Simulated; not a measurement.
**BePt3: a trial structure relaxed**

Aim: relax BePt3 from this start, Cu3Au (L1_2) type (Pm-3m, No. 221), and see where it ends.

Method: DFT PBE, scalar-relativistic, plane waves, PAW.

### Step 1. The starting structure

The structure is cubic, space group Pm-3m (No. 221). Conventional cell: a = 3.733 Å, b = 3.733 Å, c = 3.733 Å, α = 90.00°, β = 90.00°, γ = 90.00°. Be (site symmetry m-3m) has 12 Pt at 2.64 Å as nearest neighbours. Around Pt (site symmetry 4/mmm) lie 4 Be at 2.64 Å and 8 Pt at 2.64 Å.

Coordinates:

```
CELL_PARAMETERS angstrom
3.73264 0.00000 0.00000
0.00000 3.73264 0.00000
0.00000 0.00000 3.73264
ATOMIC_POSITIONS crystal
Be 0.00000 0.00000 0.00000
Pt 0.00000 0.50000 0.50000
Pt 0.50000 0.00000 0.50000
Pt 0.50000 0.50000 0.00000
```

### Step 2. Probe: one point at the start

The input, input.yaml:

```yaml
crystal:
  lattice:
    - [3.7326437049, 0.0, 0.0]
    - [0.0, 3.7326437049, 0.0]
    - [0.0, 0.0, 3.7326437049]
  atoms:
    - { symbol: Be, position: [0.0, 0.0, 0.0] }
    - { symbol: Pt, position: [0.0, 0.5, 0.5] }
    - { symbol: Pt, position: [0.5, 0.0, 0.5] }
    - { symbol: Pt, position: [0.5, 0.5, 0.0] }
basis:
  ecutwfc: 420
kpoints:
  mp_grid: { grid: [6, 6, 6] }
hamiltonian:
  xc: pbe
scf:
  occupations: { method: gaussian, width: 0.1 }
  lower_state_search: "off"
output:
  forces: true
  stress: true
  eigenvalues: true
```

The run is started by

```console
$ dft run input.yaml --threads 1 --pin off --max-ram 2560MiB --backend cpu --events-out ev --progress --plain --runs-dir out
```

The log of the run, shortened:

```text
Warning: RAYON_NUM_THREADS=1 ignored (pool sized by the plan → 1); use --threads N
[...]
Pseudopotentials: kind: paw
Pseudopotential: Be, paw, valence charge 2, recommended cutoff 420 eV (normal), Be.paw
Pseudopotential: Pt, paw, valence charge 18, recommended cutoff 420 eV (normal), Pt.paw
Functional definition: PBE
[...]
Crystal: 4 atoms, lattice volume = 52.006 Å³
Basis set: ecut = 420 eV, 1021 PW (Γ), exchange–correlation on 50×50×50 points (8 copies of the dense FFT grid, shifted against one another)
Bands: 34, of which v1, the nominal top of the filled ones, is band 28 counted from 1 (27 counted from 0)
Symmetry: 48 space group operations
Space group: Pm-3m (ITA 221), of the structure as read, at distance tolerance 3.7e-5 Å
[...]
SCF converged after 6 iterations
Free energy (F): -37662.531585 eV
[...]
E sigma→0 (E₀):  -37662.522575 eV
Entropy (-TS):   -0.018020 eV (-4.505 meV/atom)
Fermi energy:    21.962733 eV
[...]
--- Forces (eV/Å), atoms counted from 1 ---
  atom   1  Be    -0.00000000     0.00000000     0.00000000
  atom   2  Pt     0.00000000    -0.00000000     0.00000000
  atom   3  Pt     0.00000000    -0.00000000     0.00000000
  atom   4  Pt     0.00000000     0.00000000     0.00000000
[...]
--- Stress (GPa, compression-positive) ---
       23.938191       0.000000       0.000000
       -0.000000      23.938191       0.000000
        0.000000       0.000000      23.938191
  P = ⅓ Tr σ = 23.9382 GPa (239.382 kbar)
--- Band table (eV; the first three rows and the last of 20) ---
[...]
```

Run time: 1.7 s. Hardware: 1 thread of Arm Neoverse V2, shared host; peak memory 0.3 GiB.

The probe gives pressure 23.9 GPa, largest force 0.00 eV/Å, gap on this mesh none (metal). With stress or forces this large, a rough relaxation on a coarse mesh goes ahead of the careful one.

### Step 3. Rough relaxation on the coarse mesh

input.yaml: that of step 2 with these lines changed.

```diff
@@ -23 +23,6 @@
   eigenvalues: true
+relax:
+  adjacent_minimum: "off"
+  f_tol: 0.04
+  max_steps: 70
+  cell: { stress_tol: 0.4 }
```

The run is started by

```console
$ dft run input.yaml --threads 1 --pin off --max-ram 2560MiB --backend cpu --events-out ev --progress --plain --runs-dir out
```

The log of the run:

```text
Warning: RAYON_NUM_THREADS=1 ignored (pool sized by the plan → 1); use --threads N
Engine: dft, aarch64-unknown-linux-gnu
Pseudopotentials: kind: paw
Pseudopotential: Be, paw, valence charge 2, recommended cutoff 420 eV (normal), Be.paw
Pseudopotential: Pt, paw, valence charge 18, recommended cutoff 420 eV (normal), Pt.paw
Functional definition: PBE
  parameter kappa = 0.804
  parameter beta = 0.06672455060314922
  exchange = pbe_x(kappa = kappa, mu = beta*pi^2/3)
  correlation = pbe_c(beta = beta)
Crystal: 4 atoms, lattice volume = 52.006 Å³
Basis set: ecut = 420 eV, 1021 PW (Γ), exchange–correlation on 50×50×50 points (8 copies of the dense FFT grid, shifted against one another)
Bands: 34, of which v1, the nominal top of the filled ones, is band 28 counted from 1 (27 counted from 0)
Symmetry: 48 space group operations
Space group: Pm-3m (ITA 221), of the structure as read, at distance tolerance 3.7e-5 Å
k-points: 20 of 216
Non-local potential: Be, projectors of the file, l = 0: 2, l = 1: 2, l = 2: 1
Non-local potential: Pt, projectors of the file, l = 0: 3, l = 1: 2, l = 2: 2, l = 3: 1
PAW form: soft (Blöchl's): semilocal exchange-correlation on the pseudo side does not see the compensation charge
PAW one-centre angular grid: Be, 110 points (default); XC on 64 Gauss nodes
PAW one-centre angular grid: Pt, 590 points (default); XC on 64 Gauss nodes
Initial density: superposition of atomic densities (neutral atoms: chi_scale 0, normalization atom), corrected by the library's trained network
Initial wavefunctions: pseudopotential atomic-orbital guess
Functional: x = pbe(κ = 0.804, μ = 0.2195149727645171), c = pbe(β = 0.06672455060314922)
SCF iter   1: F=—  HF=-37662.534372 eV  |F-HF|=—  |Δ(HF+E_count)|=         —  Δρ=6.37e-3  dr2=1.71e-2  ethr=1.77e-3  ⟨swp⟩=5.3  Hψ=2639  notcnv=0
preconditioner: auto → Kerker (q_TF=auto, 2.762 Å⁻¹)  [metal: Δε(μ)=0.095 eV  Ē_g=8.808 eV  σ=0.100 eV  W_gap=0.48  n_scr=18 (ndim 8)  ℏωp=29.1 eV  f_vac=0.000  D(μ)=3.11/eV (n_scr^D=26)]
SCF iter   2: F=—  HF=-37662.531888 eV  |F-HF|=—  |Δ(HF+E_count)|=   2.48e-3  Δρ=2.93e-3  dr2=3.85e-3  ethr=3.06e-5  ⟨swp⟩=1.8  Hψ=942  notcnv=0
SCF iter   3: F=—  HF=-37662.531426 eV  |F-HF|=—  |Δ(HF+E_count)|=   4.62e-4  Δρ=6.08e-4  dr2=1.39e-4  ethr=6.88e-6  ⟨swp⟩=2.0  Hψ=926  notcnv=0
SCF iter   4: F=—  HF=-37662.531435 eV  |F-HF|=—  |Δ(HF+E_count)|=   9.15e-6  Δρ=1.70e-4  dr2=3.01e-5  ethr=2.48e-7  ⟨swp⟩=2.4  Hψ=1093  notcnv=0
SCF iter   5: F=—  HF=-37662.531585 eV  |F-HF|=—  |Δ(HF+E_count)|=   1.50e-4  Δρ=3.93e-5  dr2=9.94e-7  ethr=5.38e-8  ⟨swp⟩=2.0  Hψ=880  notcnv=0
SCF iter   6: F=-37662.531585 eV  HF=-37662.531585 eV  |F-HF|=2.24e-8  |Δ(HF+E_count)|=   1.79e-7  Δρ=8.16e-6  dr2=4.34e-8  ethr=1.79e-10  ⟨swp⟩=7.5  Hψ=2691  notcnv=0
SCF 1 converged in 6 iterations: F = -37662.531585 eV  dr2 = 4.34e-8
relax step   1: F+E_penalty+E_count = -37662.53158498 eV  Δ(F+E_penalty+E_count) = +0.000e0 eV  max|allowed force component| = 2.525e-28 eV/Å  Δτ_max = 0.0000 Å  P = +23.938 GPa  Ω = 52.006 Å³  (6 SCF iters, dr2 threshold 1.00e-7 eV, accepted)
Crystal: 4 atoms, lattice volume = 59.988 Å³
Basis set: ecut = 420 eV, 1189 PW (Γ), exchange–correlation on 50×50×50 points (8 copies of the dense FFT grid, shifted against one another)
Initial density: handed on by an earlier stage of this run
Initial wavefunctions: those handed on with the density
iter 1 solved again at ethr=7.28e-4 eV; its pass at ethr=3.10e-3 eV (dr2=4.08e-1 eV) is discarded
SCF iter   1: F=—  HF=-37662.809239 eV  |F-HF|=—  |Δ(HF+E_count)|=         —  Δρ=2.05e-2  dr2=4.09e-1  ethr=7.28e-4  ⟨swp⟩=1.0  Hψ=3559  notcnv=0
preconditioner: auto → Kerker (q_TF=auto, 2.697 Å⁻¹)  [metal: Δε(μ)=0.071 eV  Ē_g=7.722 eV  σ=0.100 eV  W_gap=0.37  n_scr=18 (ndim 8)  ℏωp=27.1 eV  f_vac=0.000  D(μ)=4.50/eV (n_scr^D=56)]
SCF iter   2: F=—  HF=-37662.748292 eV  |F-HF|=—  |Δ(HF+E_count)|=   6.09e-2  Δρ=1.14e-2  dr2=1.44e-1  ethr=7.28e-4  ⟨swp⟩=1.9  Hψ=731  notcnv=0
SCF iter   3: F=—  HF=-37662.714290 eV  |F-HF|=—  |Δ(HF+E_count)|=   3.40e-2  Δρ=2.05e-3  dr2=5.82e-3  ethr=2.57e-4  ⟨swp⟩=2.0  Hψ=997  notcnv=0
SCF iter   4: F=—  HF=-37662.712380 eV  |F-HF|=—  |Δ(HF+E_count)|=   1.91e-3  Δρ=5.84e-4  dr2=2.24e-4  ethr=1.04e-5  ⟨swp⟩=1.6  Hψ=806  notcnv=0
SCF iter   5: F=—  HF=-37662.712523 eV  |F-HF|=—  |Δ(HF+E_count)|=   1.43e-4  Δρ=1.07e-4  dr2=6.03e-6  ethr=4.01e-7  ⟨swp⟩=2.0  Hψ=921  notcnv=0
SCF iter   6: F=-37662.712523 eV  HF=-37662.712523 eV  |F-HF|=1.03e-8  |Δ(HF+E_count)|=   1.71e-7  Δρ=2.20e-5  dr2=2.37e-7  ethr=7.14e-10  ⟨swp⟩=6.0  Hψ=2698  notcnv=0
SCF 2 converged in 6 iterations: F = -37662.712523 eV  dr2 = 2.37e-7
relax step   2: F+E_penalty+E_count = -37662.71252335 eV  Δ(F+E_penalty+E_count) = -1.809e-1 eV  max|allowed force component| = 2.189e-29 eV/Å  Δτ_max = 0.0000 Å  P = -11.508 GPa  Ω = 59.988 Å³  energy of the carried Pulay correction = -4.261e-3 eV  (6 SCF iters, dr2 threshold 4.00e-7 eV, accepted)
Crystal: 4 atoms, lattice volume = 57.141 Å³
Basis set: ecut = 420 eV, 1141 PW (Γ), exchange–correlation on 50×50×50 points (8 copies of the dense FFT grid, shifted against one another)
iter 1 solved again at ethr=7.18e-5 eV; its pass at ethr=3.10e-3 eV (dr2=4.02e-2 eV) is discarded
SCF iter   1: F=—  HF=-37662.849517 eV  |F-HF|=—  |Δ(HF+E_count)|=         —  Δρ=6.88e-3  dr2=4.09e-2  ethr=7.18e-5  ⟨swp⟩=1.1  Hψ=2990  notcnv=0
preconditioner: auto → Kerker (q_TF=auto, 2.719 Å⁻¹)  [metal: Δε(μ)=0.035 eV  Ē_g=7.926 eV  σ=0.100 eV  W_gap=0.19  n_scr=18 (ndim 8)  ℏωp=27.8 eV  f_vac=0.000  D(μ)=4.18/eV (n_scr^D=32)]
SCF iter   2: F=—  HF=-37662.842816 eV  |F-HF|=—  |Δ(HF+E_count)|=   6.70e-3  Δρ=3.73e-3  dr2=1.37e-2  ethr=7.18e-5  ⟨swp⟩=1.0  Hψ=680  notcnv=0
SCF iter   3: F=—  HF=-37662.839567 eV  |F-HF|=—  |Δ(HF+E_count)|=   3.25e-3  Δρ=6.78e-4  dr2=5.05e-4  ethr=2.45e-5  ⟨swp⟩=1.9  Hψ=849  notcnv=0
SCF iter   4: F=—  HF=-37662.839399 eV  |F-HF|=—  |Δ(HF+E_count)|=   1.68e-4  Δρ=1.75e-4  dr2=2.11e-5  ethr=9.02e-7  ⟨swp⟩=2.1  Hψ=886  notcnv=0
SCF iter   5: F=—  HF=-37662.839614 eV  |F-HF|=—  |Δ(HF+E_count)|=   2.15e-4  Δρ=3.99e-5  dr2=9.43e-7  ethr=3.78e-8  ⟨swp⟩=2.1  Hψ=936  notcnv=0
SCF iter   6: F=-37662.839614 eV  HF=-37662.839614 eV  |F-HF|=6.55e-11  |Δ(HF+E_count)|=   1.60e-7  Δρ=8.77e-6  dr2=3.20e-8  ethr=7.14e-10  ⟨swp⟩=5.0  Hψ=2572  notcnv=0
SCF 3 converged in 6 iterations: F = -37662.839614 eV  dr2 = 3.20e-8
relax step   3: F+E_penalty+E_count = -37662.83961373 eV  Δ(F+E_penalty+E_count) = -1.271e-1 eV  max|allowed force component| = 1.404e-29 eV/Å  Δτ_max = 0.0000 Å  P = -2.158 GPa  Ω = 57.141 Å³  energy of the carried Pulay correction = -2.812e-3 eV  (6 SCF iters, dr2 threshold 4.00e-7 eV, accepted)
Crystal: 4 atoms, lattice volume = 56.609 Å³
iter 1 solved again at ethr=2.46e-6 eV; its pass at ethr=3.10e-3 eV (dr2=1.38e-3 eV) is discarded
SCF iter   1: F=—  HF=-37662.843785 eV  |F-HF|=—  |Δ(HF+E_count)|=         —  Δρ=1.31e-3  dr2=1.50e-3  ethr=2.46e-6  ⟨swp⟩=2.3  Hψ=2987  notcnv=0
preconditioner: auto → Kerker (q_TF=auto, 2.723 Å⁻¹)  [metal: Δε(μ)=0.010 eV  Ē_g=8.099 eV  σ=0.100 eV  W_gap=0.05  n_scr=18 (ndim 8)  ℏωp=27.9 eV  f_vac=0.000  D(μ)=4.44/eV (n_scr^D=56)]
SCF iter   2: F=—  HF=-37662.843546 eV  |F-HF|=—  |Δ(HF+E_count)|=   2.38e-4  Δρ=7.15e-4  dr2=5.02e-4  ethr=2.46e-6  ⟨swp⟩=1.0  Hψ=680  notcnv=0
SCF iter   3: F=—  HF=-37662.843424 eV  |F-HF|=—  |Δ(HF+E_count)|=   1.22e-4  Δρ=1.29e-4  dr2=2.28e-5  ethr=8.96e-7  ⟨swp⟩=1.6  Hψ=747  notcnv=0
SCF iter   4: F=—  HF=-37662.843628 eV  |F-HF|=—  |Δ(HF+E_count)|=   2.04e-4  Δρ=3.93e-5  dr2=1.05e-6  ethr=4.07e-8  ⟨swp⟩=1.9  Hψ=772  notcnv=0
iter 5 did not close the SCF: its close was put off for the readings that it lacked (scf_convergence_deferred on its scf_iter line)
SCF iter   5: F=-37662.843627 eV  HF=-37662.843627 eV  |F-HF|=1.46e-8  |Δ(HF+E_count)|=   2.96e-7  Δρ=7.92e-6  dr2=3.49e-8  ethr=1.88e-9  ⟨swp⟩=2.1  Hψ=934  notcnv=0
SCF iter   6: F=-37662.843627 eV  HF=-37662.843627 eV  |F-HF|=1.46e-11  |Δ(HF+E_count)|=   2.50e-9  Δρ=1.45e-6  dr2=9.53e-10  ethr=6.24e-11  ⟨swp⟩=2.0  Hψ=1950  notcnv=0
SCF 4 converged in 6 iterations: F = -37662.843627 eV  dr2 = 9.53e-10
relax step   4: F+E_penalty+E_count = -37662.84362731 eV  Δ(F+E_penalty+E_count) = -4.014e-3 eV  max|allowed force component| = 9.187e-30 eV/Å  Δτ_max = 0.0000 Å  P = -0.072 GPa  Ω = 56.609 Å³  energy of the carried Pulay correction = -2.533e-3 eV  (6 SCF iters, dr2 threshold 4.00e-7 eV, accepted)
Basis set: ecut = 420 eV, 1141 PW (Γ), exchange–correlation on 54×54×54 points (8 copies of the dense FFT grid, shifted against one another)
Initial wavefunctions: pseudopotential atomic-orbital guess (no wavefunctions were taken with the density)
iter 1 solved again at ethr=1.59e-7 eV; its pass at ethr=3.10e-3 eV (dr2=8.92e-5 eV) is discarded
SCF iter   1: F=—  HF=-37662.845630 eV  |F-HF|=—  |Δ(HF+E_count)|=         —  Δρ=2.47e-4  dr2=4.41e-6  ethr=1.59e-7  ⟨swp⟩=2.9  Hψ=4135  notcnv=0
preconditioner: auto → Kerker (q_TF=auto, 2.723 Å⁻¹)  [metal: Δε(μ)=0.009 eV  Ē_g=8.108 eV  σ=0.100 eV  W_gap=0.05  n_scr=18 (ndim 8)  ℏωp=27.9 eV  f_vac=0.000  D(μ)=4.51/eV (n_scr^D=56)]
SCF iter   2: F=—  HF=-37662.845664 eV  |F-HF|=—  |Δ(HF+E_count)|=   3.43e-5  Δρ=1.27e-4  dr2=1.08e-6  ethr=7.88e-9  ⟨swp⟩=2.1  Hψ=1195  notcnv=0
SCF iter   3: F=—  HF=-37662.845671 eV  |F-HF|=—  |Δ(HF+E_count)|=   6.65e-6  Δρ=6.71e-6  dr2=4.88e-9  ethr=1.93e-9  ⟨swp⟩=3.0  Hψ=1240  notcnv=0
iter 4 did not close the SCF: its close was put off for the readings that it lacked (scf_convergence_deferred on its scf_iter line)
SCF iter   4: F=-37662.845671 eV  HF=-37662.845671 eV  |F-HF|=4.37e-11  |Δ(HF+E_count)|=   1.43e-8  Δρ=9.92e-7  dr2=3.10e-10  ethr=8.71e-12  ⟨swp⟩=2.2  Hψ=1132  notcnv=0
iter 5 did not close the SCF: its close was put off for the readings that it lacked (scf_convergence_deferred on its scf_iter line)
SCF iter   5: F=-37662.845671 eV  HF=-37662.845671 eV  |F-HF|=4.37e-11  |Δ(HF+E_count)|=  1.31e-10  Δρ=2.29e-7  dr2=4.11e-11  ethr=1.00e-12  ⟨swp⟩=1.0  Hψ=680  notcnv=0
SCF iter   6: F=-37662.845671 eV  HF=-37662.845671 eV  |F-HF|=3.64e-11  |Δ(HF+E_count)|=    0.00e0  Δρ=5.93e-8  dr2=3.88e-12  ethr=1.00e-12  ⟨swp⟩=1.6  Hψ=1468  notcnv=0
SCF 5 converged in 6 iterations: F = -37662.845671 eV  dr2 = 3.88e-12
relax step   5: F+E_penalty+E_count = -37662.84567081 eV  Δ(F+E_penalty+E_count) = -2.043e-3 eV  max|allowed force component| = 1.394e-29 eV/Å  Δτ_max = 0.0000 Å  P = -0.101 GPa  Ω = 56.609 Å³  stress off target by 1.01e-1 GPa  SCF on the basis re-selected at this cell (its energy is not comparable with the rows above)  (6 SCF iters)
basis re-selected at this cell: Δ(F+E_penalty+E_count) = -2.043e-3 eV, ΔP = -0.029 GPa vs the last step (what re-selecting the basis moved, of the pressure what is left beyond the Pulay correction that the steps carried, after the strain that the cell walked since its last selection, with what the two solves' SCF thresholds leave and, on support functions, any second-order correction that the steps lacked; it is no measure of the basis error at this ecutwfc). The dense FFT grid was sized anew with the basis: this SCF ran on 27×27×27 points, the steps before it on 25×25×25, so part of this shift can come from that change (see relax.cell in the input reference). This SCF's stress stands 1.01e-1 GPa from its target on what of the cell is left free (relax.cell.stress_tol is 4.00e-1 GPa) and its largest allowed force component is 1.39e-29 eV/Å (relax.f_tol is 4.00e-2 eV/Å): within both
SCF converged after 6 iterations
Free energy (F): -37662.845671 eV
Harris-Foulkes:  -37662.845671 eV  (|F-HF|=3.64e-11)
Internal energy: -37662.823132 eV  (E = F + TS)
E sigma→0 (E₀):  -37662.834401 eV
Entropy (-TS):   -0.022539 eV (-5.635 meV/atom)
Fermi energy:    19.649601 eV
--- Per-component energies (eV) ---
  E_band       = -557.277739
  E_kinetic    = 1930.798589
  E_local      = -5540.185866  (includes V_loc(G=0)·N_el)
  E_nonlocal   = 600.947187
  E_hartree    = 2123.724958
  E_xc         = -805.365152
  E_vxc        = -929.753573  (∫ρ·V_xc dr)
  E_paw        = -28420.834799  (= ΣΔE_a)
  E_vpaw       = -866.534408  (= ΣTr[D̂ρ^β])
  E_aug_tail   = 0.000555  (compensation charges beyond the density's cutoff)
  E_ewald      = -7551.908603
  E_smearing   = -0.022539  (= −TS)
  E_closure    = 0.000000  (closes the sum)
  Σ components = -37662.845671   (vs F -37662.845671, Δ=0.00e0)
--- Forces (eV/Å), atoms counted from 1 ---
  atom   1  Be     0.00000000     0.00000000    -0.00000000
  atom   2  Pt    -0.00000000    -0.00000000     0.00000000
  atom   3  Pt    -0.00000000    -0.00000000     0.00000000
  atom   4  Pt    -0.00000000     0.00000000     0.00000000
  max |Σ_I F_I| component: 3.68e-29 eV/Å
--- Stress (GPa, compression-positive) ---
       -0.100708       0.000000      -0.000000
        0.000000      -0.100708      -0.000000
       -0.000000      -0.000000      -0.100708
  P = ⅓ Tr σ = -0.1007 GPa (-1.007 kbar)
--- Band table (eV; the first three rows and the last of 20) ---
  k-point 0: bands = ["-78.8697", "-78.8244", "-78.8244", "-33.2957", "-33.2957", "-33.2957", "-32.9940", "-32.9940", "-32.9940", "-32.8899", "-32.8899", "-32.8899", "9.6392", "12.3006", "13.6627", "13.6627", "13.6627", "13.9764", "13.9764", "17.4930", "17.4930", "17.4930", "18.8874", "18.8874", "20.0186", "20.2711", "20.2711", "20.2711", "20.4819", "20.4819", "20.4819", "26.9260", "28.0860", "28.0860"]
  k-point 1: bands = ["-78.8670", "-78.8271", "-78.8244", "-33.2817", "-33.2817", "-33.2712", "-32.9983", "-32.9983", "-32.9950", "-32.9176", "-32.8999", "-32.8999", "9.9925", "12.5372", "13.7508", "13.8566", "13.8566", "13.9192", "14.2863", "17.1545", "17.1545", "17.3348", "18.4378", "18.8906", "19.1609", "19.1609", "19.3289", "19.6803", "20.4828", "21.8314", "21.8314", "26.2705", "27.6363", "28.0612"]
  k-point 2: bands = ["-78.8601", "-78.8340", "-78.8244", "-33.2494", "-33.2494", "-33.2048", "-33.0127", "-33.0127", "-32.9971", "-32.9905", "-32.9189", "-32.9189", "10.9543", "13.0862", "13.6574", "13.9506", "14.3796", "14.3796", "15.1046", "16.5111", "16.5111", "16.9984", "17.3305", "17.7891", "18.0872", "18.0872", "18.5976", "19.0793", "20.4846", "23.6468", "23.6468", "25.3169", "27.9114", "27.9114"]
  k-point 19: bands = ["-78.8394", "-78.8394", "-78.8394", "-33.4754", "-33.1963", "-33.1963", "-33.1963", "-32.9662", "-32.9662", "-32.8570", "-32.8570", "-32.8570", "12.5451", "13.0025", "13.0025", "13.0025", "15.7619", "15.7619", "15.7619", "17.3198", "17.3198", "17.3198", "18.1379", "18.1379", "18.1379", "18.2075", "18.2075", "19.3525", "20.0109", "20.0109", "20.0109", "24.5413", "24.9329", "24.9329"]
--- Relaxed structure (4 steps of the walk, 4 accepted, 1 SCFs on fresh bases) ---
  F+E_penalty+E_count = -37662.84567081 eV   max|allowed force component| = 1.394e-29 eV/Å   (the final SCF, on the basis selected at the relaxed cell)
  cell:  # Å, volume = 56.6090 Å³
    - [3.8396807112532034, 2.9209937489873083e-33, 8.024708101613483e-34]
    - [2.9209937489873083e-33, 3.8396807112532034, 0.0]
    - [-9.950638046000717e-34, 2.5679065925163143e-34, 3.8396807112532034]
  atoms:
    - { symbol: Be, position: [2.407857214447186e-34, -2.4938521149637478e-34, 6.019643036122162e-35] }
    - { symbol: Pt, position: [-3.7837756227039994e-34, 0.5, 0.5] }
    - { symbol: Pt, position: [0.5, 3.009821518059653e-34, 0.5] }
    - { symbol: Pt, position: [0.5, 0.5, 9.459439056757365e-35] }
```

It took 9.3 s on 1 thread of Arm Neoverse V2, shared host; peak memory 0.33 GiB.

The steps of the relaxation:

```csv
step,energy from step 1 (eV/cell),largest force component (eV/Å),pressure (GPa),volume (Å³)
1,0.0000,0.0000,23.94,52.01
2,-0.1809,0.0000,-11.51,59.99
3,-0.3080,0.0000,-2.16,57.14
4,-0.3120,0.0000,-0.07,56.61
5,-0.3141,0.0000,-0.10,56.61
```

Step 1 is the start. Step 5 repeats the geometry before it on a plane-wave basis chosen anew for that cell, so its energy need not be comparable with the rows above.

|  | before | after | change |
| --- | --- | --- | --- |
| a (Å) | 3.733 | 3.840 | +2.9 % |
| b (Å) | 3.733 | 3.840 | +2.9 % |
| c (Å) | 3.733 | 3.840 | +2.9 % |
| volume (Å³/atom) | 13.00 | 14.15 | +8.9 % |
| shortest distance (Å) | 2.639 | 2.715 | +2.9 % |
| space group (0.01 Å) | Pm-3m | Pm-3m | same |

Forces and stress were held to the start's 48 operations: a distortion of lower symmetry was not tested.

[end of part 1 of 3]
